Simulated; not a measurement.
# GeBr2: from a guess to a relaxed structure, part 2 of 4

The task: take a trial cell of GeBr2 to zero force and stress.

DFT PBE, scalar-relativistic, plane waves, PAW. Earlier steps stand in the parts before.

## 3. A loose first relaxation

input.yaml reads:

```yaml
crystal:
  lattice:
    - [5.22304649, 0.0, 0.0]
    - [-2.61152325, 4.52329095, 0.0]
    - [0.0, 0.0, 7.99911693]
  atoms:
    - { symbol: Ge, position: [0.0, 0.0, 0.85295465] }
    - { symbol: Ge, position: [0.0, 0.0, 0.14704535] }
    - { symbol: Br, position: [0.73160569, 0.0, 0.0] }
    - { symbol: Br, position: [0.0, 0.73160569, 0.0] }
    - { symbol: Br, position: [0.26839431, 0.26839431, 0.0] }
    - { symbol: Br, position: [0.0, 0.0, 0.5] }
basis:
  ecutwfc: 420
kpoints:
  mp_grid: { grid: [6, 6, 2] }
hamiltonian:
  xc: pbe
scf:
  occupations: { method: gaussian, width: 0.1 }
  lower_state_search: "off"
output:
  forces: true
  stress: true
  eigenvalues: true
relax:
  adjacent_minimum: "off"
  f_tol: 0.04
  max_steps: 70
  cell: { stress_tol: 0.4 }
```

Launch:

```console
> dft run input.yaml --threads 1 --pin off --max-ram 2560MiB --backend cpu --events-out ev --progress --plain --runs-dir out
```

The program printed:

```text
Warning: RAYON_NUM_THREADS=1 ignored (pool sized by the plan → 1); use --threads N
Engine: dft, x86_64-unknown-linux-gnu
Pseudopotentials: kind: paw
Pseudopotential: Ge, paw, valence charge 14, recommended cutoff 420 eV (normal), Ge.paw
Pseudopotential: Br, paw, valence charge 7, recommended cutoff 420 eV (normal), Br.paw
Functional definition: PBE
  parameter kappa = 0.804
  parameter beta = 0.06672455060314922
  exchange = pbe_x(kappa = kappa, mu = beta*pi^2/3)
  correlation = pbe_c(beta = beta)
Crystal: 6 atoms, lattice volume = 188.982 Å³
Basis set: ecut = 420 eV, 3705 PW (Γ), exchange–correlation on 72×72×108 points (8 copies of the dense FFT grid, shifted against one another)
Bands: 34, of which v1, the nominal top of the filled ones, is band 28 counted from 1 (27 counted from 0)
Symmetry: 12 space group operations
Space group: P-62m (ITA 189), of the structure as read, at distance tolerance 5.7e-5 Å
k-points: 14 of 72 (time reversal used)
Non-local potential: Ge, projectors of the file, l = 0: 2, l = 1: 2, l = 2: 3, l = 3: 1
Non-local potential: Br, projectors of the file, l = 0: 2, l = 1: 2, l = 2: 2
PAW form: soft (Blöchl's): semilocal exchange-correlation on the pseudo side does not see the compensation charge
PAW one-centre angular grid: Ge, 590 points (default); XC on 64 Gauss nodes
PAW one-centre angular grid: Br, 110 points (default); XC on 64 Gauss nodes
Initial density: superposition of atomic densities (neutral atoms: chi_scale 0, normalization atom), corrected by the library's trained network
Initial wavefunctions: pseudopotential atomic-orbital guess
Functional: x = pbe(κ = 0.804, μ = 0.2195149727645171), c = pbe(β = 0.06672455060314922)
SCF iter   1: F=—  HF=-19689.197559 eV  |F-HF|=—  |Δ(HF+E_count)|=         —  Δρ=1.57e-2  dr2=1.09e0  ethr=1.77e-3  ⟨swp⟩=10.4  Hψ=2971  notcnv=0
preconditioner: auto → LDOS  [insulator: Δε(μ)=0.163 eV  Ē_g=9.616 eV  σ=0.100 eV  W_gap=0.55  n_scr=34 (ndim 8)  ℏωp=14.8 eV  f_vac=0.282  D(μ)=2.96/eV (n_scr^D=22)  ε∞_Penn≈3.4  β→1.0]
SCF iter   2: F=—  HF=-19688.997976 eV  |F-HF|=—  |Δ(HF+E_count)|=   2.00e-1  Δρ=9.74e-3  dr2=3.29e-1  ethr=1.77e-3  ⟨swp⟩=3.5  Hψ=1143  notcnv=0  defer=15
SCF iter   3: F=—  HF=-19688.907848 eV  |F-HF|=—  |Δ(HF+E_count)|=   9.01e-2  Δρ=4.78e-3  dr2=7.40e-2  ethr=5.88e-4  ⟨swp⟩=3.4  Hψ=1024  notcnv=0  defer=15
SCF iter   4: F=—  HF=-19688.884997 eV  |F-HF|=—  |Δ(HF+E_count)|=   2.29e-2  Δρ=1.25e-3  dr2=5.33e-3  ethr=1.32e-4  ⟨swp⟩=3.2  Hψ=1155  notcnv=0  defer=16
SCF iter   5: F=—  HF=-19688.884759 eV  |F-HF|=—  |Δ(HF+E_count)|=   2.38e-4  Δρ=5.33e-4  dr2=9.84e-4  ethr=9.52e-6  ⟨swp⟩=3.0  Hψ=909  notcnv=0  defer=16
SCF iter   6: F=—  HF=-19688.884644 eV  |F-HF|=—  |Δ(HF+E_count)|=   1.16e-4  Δρ=2.36e-4  dr2=7.41e-5  ethr=1.76e-6  ⟨swp⟩=2.0  Hψ=860  notcnv=0  defer=16
SCF iter   7: F=—  HF=-19688.884730 eV  |F-HF|=—  |Δ(HF+E_count)|=   8.64e-5  Δρ=4.18e-5  dr2=3.95e-6  ethr=1.32e-7  ⟨swp⟩=2.5  Hψ=899  notcnv=0  defer=16
SCF iter   8: F=—  HF=-19688.884739 eV  |F-HF|=—  |Δ(HF+E_count)|=   9.11e-6  Δρ=1.11e-5  dr2=2.34e-7  ethr=7.05e-9  ⟨swp⟩=2.9  Hψ=960  notcnv=0  defer=16
SCF iter   9: F=-19688.884740 eV  HF=-19688.884740 eV  |F-HF|=5.25e-9  |Δ(HF+E_count)|=   7.77e-7  Δρ=2.59e-6  dr2=1.61e-8  ethr=1.79e-10  ⟨swp⟩=16.4  Hψ=2674  notcnv=0
SCF 1 converged in 9 iterations: F = -19688.884740 eV  dr2 = 1.61e-8
relax step   1: F+E_penalty+E_count = -19688.88473995 eV  Δ(F+E_penalty+E_count) = +0.000e0 eV  max|allowed force component| = 4.111e1 eV/Å  Δτ_max = 0.0000 Å  P = +78.430 GPa  Ω = 188.982 Å³  (9 SCF iters, dr2 threshold 1.00e-7 eV, accepted)
Crystal: 6 atoms, lattice volume = 196.915 Å³
Basis set: ecut = 420 eV, 3849 PW (Γ), exchange–correlation on 72×72×108 points (8 copies of the dense FFT grid, shifted against one another)
Initial density: handed on by an earlier stage of this run
Initial wavefunctions: those handed on with the density
iter 1 solved again at ethr=1.58e-3 eV; its pass at ethr=3.10e-3 eV (dr2=8.83e-1 eV) is discarded
SCF iter   1: F=—  HF=-19714.086365 eV  |F-HF|=—  |Δ(HF+E_count)|=         —  Δρ=1.97e-2  dr2=8.83e-1  ethr=1.58e-3  ⟨swp⟩=1.0  Hψ=2893  notcnv=0
preconditioner: auto → Resta (q_TF=auto, 2.212 Å⁻¹)  ε∞=3.7  [insulator: Δε(μ)=0.631 eV  Ē_g=8.772 eV  σ=0.100 eV  W_gap=1.00  n_scr=34 (ndim 8)  ℏωp=14.5 eV  f_vac=0.283  D(μ)=0.00/eV (n_scr^D=0)  ε∞_Penn≈3.7]
SCF iter   2: F=—  HF=-19713.910500 eV  |F-HF|=—  |Δ(HF+E_count)|=   1.76e-1  Δρ=9.36e-3  dr2=1.69e-1  ethr=1.58e-3  ⟨swp⟩=2.9  Hψ=765  notcnv=0
SCF iter   3: F=—  HF=-19713.893735 eV  |F-HF|=—  |Δ(HF+E_count)|=   1.68e-2  Δρ=1.91e-3  dr2=1.30e-2  ethr=3.02e-4  ⟨swp⟩=2.4  Hψ=989  notcnv=0  defer=9
SCF iter   4: F=—  HF=-19713.892427 eV  |F-HF|=—  |Δ(HF+E_count)|=   1.31e-3  Δρ=7.32e-4  dr2=3.11e-3  ethr=2.32e-5  ⟨swp⟩=2.0  Hψ=907  notcnv=0  defer=9
SCF iter   5: F=—  HF=-19713.891712 eV  |F-HF|=—  |Δ(HF+E_count)|=   7.14e-4  Δρ=3.09e-4  dr2=5.00e-4  ethr=5.55e-6  ⟨swp⟩=2.0  Hψ=850  notcnv=0  defer=9
SCF iter   6: F=—  HF=-19713.891981 eV  |F-HF|=—  |Δ(HF+E_count)|=   2.69e-4  Δρ=9.14e-5  dr2=3.64e-5  ethr=8.93e-7  ⟨swp⟩=3.0  Hψ=852  notcnv=0  defer=9
SCF iter   7: F=—  HF=-19713.892019 eV  |F-HF|=—  |Δ(HF+E_count)|=   3.76e-5  Δρ=3.31e-5  dr2=3.70e-6  ethr=6.50e-8  ⟨swp⟩=2.0  Hψ=669  notcnv=0  defer=9
SCF iter   8: F=-19713.892024 eV  HF=-19713.892024 eV  |F-HF|=4.61e-7  |Δ(HF+E_count)|=   4.99e-6  Δρ=9.09e-6  dr2=3.15e-7  ethr=1.07e-9  ⟨swp⟩=12.7  Hψ=2512  notcnv=0
SCF 2 converged in 8 iterations: F = -19713.892024 eV  dr2 = 3.15e-7
relax step   2: F+E_penalty+E_count = -19713.89202423 eV  Δ(F+E_penalty+E_count) = -2.501e1 eV  max|allowed force component| = 1.297e1 eV/Å  Δτ_max = 0.1944 Å  P = +33.674 GPa  Ω = 196.915 Å³  energy of the carried Pulay correction = -1.982e-3 eV  (8 SCF iters, dr2 threshold 6.00e-7 eV, accepted)
Crystal: 6 atoms, lattice volume = 222.721 Å³
Basis set: ecut = 420 eV, 4395 PW (Γ), exchange–correlation on 72×72×108 points (8 copies of the dense FFT grid, shifted against one another)
iter 1 solved again at ethr=5.89e-4 eV; its pass at ethr=3.10e-3 eV (dr2=3.30e-1 eV) is discarded
SCF iter   1: F=—  HF=-19720.122753 eV  |F-HF|=—  |Δ(HF+E_count)|=         —  Δρ=7.36e-3  dr2=3.29e-1  ethr=5.89e-4  ⟨swp⟩=1.1  Hψ=2718  notcnv=0
preconditioner: auto → Resta (q_TF=auto, 2.168 Å⁻¹)  ε∞=3.3  [insulator: Δε(μ)=1.496 eV  Ē_g=9.638 eV  σ=0.100 eV  W_gap=1.00  n_scr=34 (ndim 8)  ℏωp=14.5 eV  f_vac=0.334  D(μ)=0.00/eV (n_scr^D=0)  ε∞_Penn≈3.3]
SCF iter   2: F=—  HF=-19720.038114 eV  |F-HF|=—  |Δ(HF+E_count)|=   8.46e-2  Δρ=3.31e-3  dr2=5.17e-2  ethr=5.88e-4  ⟨swp⟩=2.6  Hψ=753  notcnv=0
SCF iter   3: F=—  HF=-19720.024615 eV  |F-HF|=—  |Δ(HF+E_count)|=   1.35e-2  Δρ=1.09e-3  dr2=4.18e-3  ethr=9.23e-5  ⟨swp⟩=2.9  Hψ=1003  notcnv=0
SCF iter   4: F=—  HF=-19720.023709 eV  |F-HF|=—  |Δ(HF+E_count)|=   9.07e-4  Δρ=4.09e-4  dr2=6.15e-4  ethr=7.47e-6  ⟨swp⟩=2.0  Hψ=906  notcnv=0
SCF iter   5: F=—  HF=-19720.023855 eV  |F-HF|=—  |Δ(HF+E_count)|=   1.46e-4  Δρ=1.20e-4  dr2=5.35e-5  ethr=1.10e-6  ⟨swp⟩=2.0  Hψ=848  notcnv=0
SCF iter   6: F=—  HF=-19720.024048 eV  |F-HF|=—  |Δ(HF+E_count)|=   1.93e-4  Δρ=2.12e-5  dr2=2.47e-6  ethr=9.55e-8  ⟨swp⟩=2.0  Hψ=666  notcnv=0
SCF iter   7: F=-19720.024050 eV  HF=-19720.024050 eV  |F-HF|=4.48e-8  |Δ(HF+E_count)|=   1.95e-6  Δρ=6.02e-6  dr2=1.59e-7  ethr=1.07e-9  ⟨swp⟩=11.0  Hψ=2329  notcnv=0
SCF 3 converged in 7 iterations: F = -19720.024050 eV  dr2 = 1.59e-7
relax step   3: F+E_penalty+E_count = -19720.02404961 eV  Δ(F+E_penalty+E_count) = -6.132e0 eV  max|allowed force component| = 6.661e0 eV/Å  Δτ_max = 0.0453 Å  P = +17.736 GPa  Ω = 222.721 Å³  energy of the carried Pulay correction = -7.902e-3 eV  (7 SCF iters, dr2 threshold 6.00e-7 eV, accepted)
[... from here on, the SCF cycles and remarks between the steps are left out ...]
relax step   4: F+E_penalty+E_count = -19723.45311245 eV  Δ(F+E_penalty+E_count) = -3.429e0 eV  max|allowed force component| = 2.386e0 eV/Å  Δτ_max = 0.0757 Å  P = +7.380 GPa  Ω = 251.445 Å³  energy of the carried Pulay correction = -1.369e-2 eV  (7 SCF iters, dr2 threshold 6.00e-7 eV, accepted)
relax step   5: F+E_penalty+E_count = -19724.46700541 eV  Δ(F+E_penalty+E_count) = -1.014e0 eV  max|allowed force component| = 9.475e-1 eV/Å  Δτ_max = 0.0324 Å  P = +2.609 GPa  Ω = 279.516 Å³  energy of the carried Pulay correction = -1.867e-2 eV  (7 SCF iters, dr2 threshold 6.00e-7 eV, accepted)
relax step   6: F+E_penalty+E_count = -19724.60312608 eV  Δ(F+E_penalty+E_count) = -1.361e-1 eV  max|allowed force component| = 4.749e-1 eV/Å  Δτ_max = 0.1021 Å  P = -0.573 GPa  Ω = 297.926 Å³  energy of the carried Pulay correction = -2.163e-2 eV  (7 SCF iters, dr2 threshold 6.00e-7 eV, accepted)
relax step   7: F+E_penalty+E_count = -19724.69359266 eV  Δ(F+E_penalty+E_count) = -9.047e-2 eV  max|allowed force component| = 1.516e-2 eV/Å  Δτ_max = 0.0742 Å  P = -0.282 GPa  Ω = 300.425 Å³  energy of the carried Pulay correction = -2.202e-2 eV  (6 SCF iters, dr2 threshold 6.00e-7 eV, accepted)
relax step   8: F+E_penalty+E_count = -19724.97101457 eV  Δ(F+E_penalty+E_count) = -2.774e-1 eV  max|allowed force component| = 9.774e-3 eV/Å  Δτ_max = 0.0000 Å  P = +1.148 GPa  Ω = 300.425 Å³  stress off target by 1.52e0 GPa  SCF on the basis re-selected at this cell (its energy is not comparable with the rows above)  (9 SCF iters)
relax step   9: F+E_penalty+E_count = -19725.12909217 eV  Δ(F+E_penalty+E_count) = -1.581e-1 eV  max|allowed force component| = 1.239e-1 eV/Å  Δτ_max = 0.0564 Å  P = +0.801 GPa  Ω = 323.348 Å³  energy of the carried Pulay correction = -1.708e-3 eV  (6 SCF iters, dr2 threshold 6.00e-7 eV, accepted)
relax step  10: F+E_penalty+E_count = -19725.21010264 eV  Δ(F+E_penalty+E_count) = -8.101e-2 eV  max|allowed force component| = 1.085e-1 eV/Å  Δτ_max = 0.0607 Å  P = +0.356 GPa  Ω = 351.385 Å³  energy of the carried Pulay correction = -4.868e-3 eV  (6 SCF iters, dr2 threshold 6.00e-7 eV, accepted)
relax step  11: F+E_penalty+E_count = -19725.22894899 eV  Δ(F+E_penalty+E_count) = -1.885e-2 eV  max|allowed force component| = 3.091e-2 eV/Å  Δτ_max = 0.0235 Å  P = +0.030 GPa  Ω = 369.225 Å³  energy of the carried Pulay correction = -6.697e-3 eV  (6 SCF iters, dr2 threshold 6.00e-7 eV, accepted)
Basis set: ecut = 420 eV, 7247 PW (Γ), exchange–correlation on 96×96×120 points (8 copies of the dense FFT grid, shifted against one another)
iter 1 solved again at ethr=1.45e-6 eV; its pass at ethr=3.10e-3 eV (dr2=8.13e-4 eV) is discarded
SCF iter   1: F=—  HF=-19725.095710 eV  |F-HF|=—  |Δ(HF+E_count)|=         —  Δρ=1.74e-3  dr2=5.85e-4  ethr=1.45e-6  ⟨swp⟩=3.0  Hψ=3352  notcnv=0
preconditioner: auto → Resta (q_TF=auto, 1.992 Å⁻¹)  ε∞=2.8  [insulator: Δε(μ)=2.512 eV  Ē_g=8.542 eV  σ=0.100 eV  W_gap=1.00  n_scr=52 (ndim 8)  ℏωp=11.6 eV  f_vac=0.434  D(μ)=0.00/eV (n_scr^D=0)  ε∞_Penn≈2.8  vacuum switching on, ρ_ref=5.3e-3 e/Å³]
SCF iter   2: F=—  HF=-19725.191576 eV  |F-HF|=—  |Δ(HF+E_count)|=   9.59e-2  Δρ=8.79e-4  dr2=9.93e-5  ethr=1.04e-6  ⟨swp⟩=2.0  Hψ=917  notcnv=0
SCF iter   3: F=—  HF=-19725.233377 eV  |F-HF|=—  |Δ(HF+E_count)|=   4.18e-2  Δρ=3.51e-4  dr2=3.18e-5  ethr=1.77e-7  ⟨swp⟩=3.0  Hψ=808  notcnv=0
SCF iter   4: F=—  HF=-19725.242091 eV  |F-HF|=—  |Δ(HF+E_count)|=   8.71e-3  Δρ=1.08e-4  dr2=1.47e-5  ethr=5.69e-8  ⟨swp⟩=3.4  Hψ=1066  notcnv=0
SCF iter   5: F=—  HF=-19725.242712 eV  |F-HF|=—  |Δ(HF+E_count)|=   6.20e-4  Δρ=2.18e-5  dr2=1.91e-6  ethr=2.63e-8  ⟨swp⟩=3.3  Hψ=1040  notcnv=0
SCF iter   6: F=—  HF=-19725.242751 eV  |F-HF|=—  |Δ(HF+E_count)|=   3.88e-5  Δρ=4.34e-6  dr2=5.69e-8  ethr=3.42e-9  ⟨swp⟩=2.0  Hψ=686  notcnv=0
SCF iter   7: F=—  HF=-19725.242751 eV  |F-HF|=—  |Δ(HF+E_count)|=   5.04e-7  Δρ=1.46e-6  dr2=1.07e-8  ethr=1.02e-10  ⟨swp⟩=2.0  Hψ=868  notcnv=0
SCF iter   8: F=-19725.242751 eV  HF=-19725.242751 eV  |F-HF|=6.00e-10  |Δ(HF+E_count)|=   2.66e-8  Δρ=4.67e-7  dr2=1.71e-9  ethr=6.86e-12  ⟨swp⟩=6.8  Hψ=2016  notcnv=0
SCF 12 converged in 8 iterations: F = -19725.242751 eV  dr2 = 1.71e-9
relax step  12: F+E_penalty+E_count = -19725.24275119 eV  Δ(F+E_penalty+E_count) = -1.380e-2 eV  max|allowed force component| = 2.992e-2 eV/Å  Δτ_max = 0.0000 Å  P = +0.101 GPa  Ω = 369.225 Å³  stress off target by 1.49e-1 GPa  SCF on the basis re-selected at this cell (its energy is not comparable with the rows above)  (8 SCF iters)
basis re-selected at this cell: Δ(F+E_penalty+E_count) = -1.380e-2 eV, ΔP = +0.071 GPa vs the last step (what re-selecting the basis moved, of the pressure what is left beyond the Pulay correction that the steps carried, after the strain that the cell walked since its last selection, with what the two solves' SCF thresholds leave and, on support functions, any second-order correction that the steps lacked; it is no measure of the basis error at this ecutwfc). The dense FFT grid was sized anew with the basis: this SCF ran on 48×48×60 points, the steps before it on 45×45×60, so part of this shift can come from that change (see relax.cell in the input reference). This SCF's stress stands 1.49e-1 GPa from its target on what of the cell is left free (relax.cell.stress_tol is 4.00e-1 GPa) and its largest allowed force component is 2.99e-2 eV/Å (relax.f_tol is 4.00e-2 eV/Å): within both
SCF converged after 8 iterations
Free energy (F): -19725.242751 eV
Harris-Foulkes:  -19725.242751 eV  (|F-HF|=6.00e-10)
Internal energy: -19725.242751 eV  (E = F + TS)
E sigma→0 (E₀):  -19725.242751 eV
Fermi energy:    0.085009 eV
--- Per-component energies (eV) ---
  E_band       = -753.174274
  E_kinetic    = 745.006987
  E_local      = -9638.933014  (includes V_loc(G=0)·N_el)
  E_nonlocal   = 1105.128894
  E_hartree    = 4108.330779
  E_xc         = -1203.648539
  E_vxc        = -535.304587  (∫ρ·V_xc dr)
  E_paw        = -13012.157934  (= ΣΔE_a)
  E_vpaw       = -645.735438  (= ΣTr[D̂ρ^β])
  E_aug_tail   = 0.000599  (compensation charges beyond the density's cutoff)
  E_ewald      = -1828.970524
  E_smearing   = -0.000000  (= −TS)
  E_closure    = 0.000000  (closes the sum)
  Σ components = -19725.242751   (vs F -19725.242751, Δ=0.00e0)
--- Forces (eV/Å), atoms counted from 1 ---
  atom   1  Ge     0.00000000    -0.00000000    -0.02992364
  atom   2  Ge     0.00000000    -0.00000000     0.02992364
  atom   3  Br     0.00968463     0.00000000     0.00000000
  atom   4  Br    -0.00484232     0.00838714     0.00000000
  atom   5  Br    -0.00484232    -0.00838714     0.00000000
  atom   6  Br     0.00000000    -0.00000000    -0.00000000
  max |Σ_I F_I| component: 3.12e-17 eV/Å
--- Stress (GPa, compression-positive) ---
        0.149125       0.000000       0.000000
        0.000000       0.149125       0.000000
        0.000000       0.000000       0.005978
  P = ⅓ Tr σ = 0.1014 GPa (1.014 kbar)
--- Band table (eV; the first three rows and the last of 14) ---
  k-point 0: bands = ["-25.8431", "-25.8431", "-25.8402", "-25.8402", "-25.8267", "-25.8260", "-25.8260", "-25.8148", "-25.8148", "-25.7997", "-16.0070", "-15.3916", "-15.3916", "-14.5450", "-8.8650", "-8.7728", "-4.4936", "-4.4936", "-4.1249", "-4.1249", "-4.0287", "-3.6243", "-3.0593", "-2.6288", "-2.6288", "-2.3895", "-2.3895", "-1.5407", "1.4815", "1.4815", "1.7833", "1.9660", "1.9660", "3.4363"]
  k-point 1: bands = ["-25.8431", "-25.8431", "-25.8402", "-25.8402", "-25.8264", "-25.8260", "-25.8260", "-25.8148", "-25.8148", "-25.8001", "-16.0039", "-15.3916", "-15.3916", "-14.5537", "-9.0611", "-8.4229", "-5.1162", "-4.4840", "-4.4840", "-4.1518", "-4.1518", "-3.0592", "-2.6244", "-2.6244", "-2.5454", "-2.3529", "-2.3529", "-1.2738", "1.5787", "1.5787", "1.7706", "1.7706", "1.9065", "2.7102"]
  k-point 2: bands = ["-25.8431", "-25.8431", "-25.8402", "-25.8402", "-25.8267", "-25.8260", "-25.8260", "-25.8148", "-25.8148", "-25.7997", "-15.9914", "-15.4064", "-15.3970", "-14.5448", "-8.8588", "-8.7697", "-4.5049", "-4.4041", "-4.1635", "-4.1347", "-4.0122", "-3.6283", "-2.9958", "-2.7797", "-2.6379", "-2.3996", "-2.3915", "-1.5083", "1.4872", "1.5303", "1.8104", "1.8891", "1.9324", "3.6644"]
  k-point 13: bands = ["-25.8431", "-25.8431", "-25.8402", "-25.8402", "-25.8264", "-25.8260", "-25.8260", "-25.8148", "-25.8148", "-25.8001", "-15.9255", "-15.4410", "-15.4410", "-14.5534", "-9.0331", "-8.4057", "-5.0795", "-4.3103", "-4.3103", "-4.2452", "-4.2452", "-3.1453", "-3.1453", "-2.4518", "-2.3968", "-2.3685", "-2.3685", "-1.2134", "1.3667", "1.3667", "1.9078", "1.9078", "2.1753", "2.5310"]
--- Relaxed structure (10 steps of the walk, 10 accepted, 2 SCFs on fresh bases) ---
  F+E_penalty+E_count = -19725.24275119 eV   max|allowed force component| = 2.992e-2 eV/Å   (the final SCF, on the basis selected at the relaxed cell)
  cell:  # Å, volume = 369.2252 Å³
    - [6.961321584849231, 3.84748683948661e-9, -4.1815073757093345e-17]
    - [-3.480660795756638, 6.028681334468639, 2.090753689856137e-17]
    - [-6.403995539635875e-17, 6.668049459889824e-33, 8.797865392959272]
  atoms:
    - { symbol: Ge, position: [1.9228681593245987e-18, 1.5340366075792724e-18, 0.8190041048470837] }
    - { symbol: Ge, position: [-1.3481033309322772e-21, 1.5340366088073027e-18, 0.18099589515291611] }
    - { symbol: Br, position: [0.6917889746651252, 2.1470749758884462e-19, 5.352838571082277e-19] }
    - { symbol: Br, position: [-5.551115123125783e-17, 0.6917889746651252, -1.8631778898444583e-19] }
    - { symbol: Br, position: [0.30821102533487466, 0.30821102533487466, -1.8631778852392324e-19] }
    - { symbol: Br, position: [9.607600279968343e-19, 1.5340366081932858e-18, 0.49999999999999994] }
```

Wall time 2.5 min (1 thread of Intel Xeon at 2.70GHz, shared host); peak memory 0.56 GiB.

Relaxation path:

| step | E - E(step 1) (eV/cell) | largest force component (eV/Å) | pressure (GPa) | volume (Å³) |
| --- | --- | --- | --- | --- |
| 1 | 0.0000 | 41.1057 | 78.43 | 188.98 |
| 2 | -25.0073 | 12.9741 | 33.67 | 196.91 |
| 3 | -31.1393 | 6.6609 | 17.74 | 222.72 |
| 4 | -34.5684 | 2.3856 | 7.38 | 251.45 |
| 5 | -35.5823 | 0.9475 | 2.61 | 279.52 |
| 6 | -35.7184 | 0.4749 | -0.57 | 297.93 |
| 7 | -35.8089 | 0.0152 | -0.28 | 300.42 |
| 8 | -36.0863 | 0.0098 | 1.15 | 300.42 |
| 9 | -36.2444 | 0.1239 | 0.80 | 323.35 |
| 10 | -36.3254 | 0.1085 | 0.36 | 351.39 |
| 11 | -36.3442 | 0.0309 | 0.03 | 369.23 |
| 12 | -36.3580 | 0.0299 | 0.10 | 369.23 |

Step 1 is the start. Steps 8, 12 each repeat the geometry before them on a plane-wave basis chosen anew, so the energy can jump there without any move.

|  | before | after | change |
| --- | --- | --- | --- |
| a (Å) | 5.223 | 6.961 | +33.3 % |
| b (Å) | 5.223 | 6.961 | +33.3 % |
| c (Å) | 7.999 | 8.798 | +10.0 % |
| volume (Å³/atom) | 31.50 | 61.54 | +95.4 % |
| shortest distance (Å) | 1.830 | 2.672 | +46.0 % |
| space group (0.01 Å) | P-62m | P-62m | same |

The end holds layers, chains or molecules that no bond joins, and this functional has no dispersion term, so the space between them comes out too large.

Forces and stress were held to the start's 12 operations: a distortion of lower symmetry was not tested.

[end of part 2 of 4]
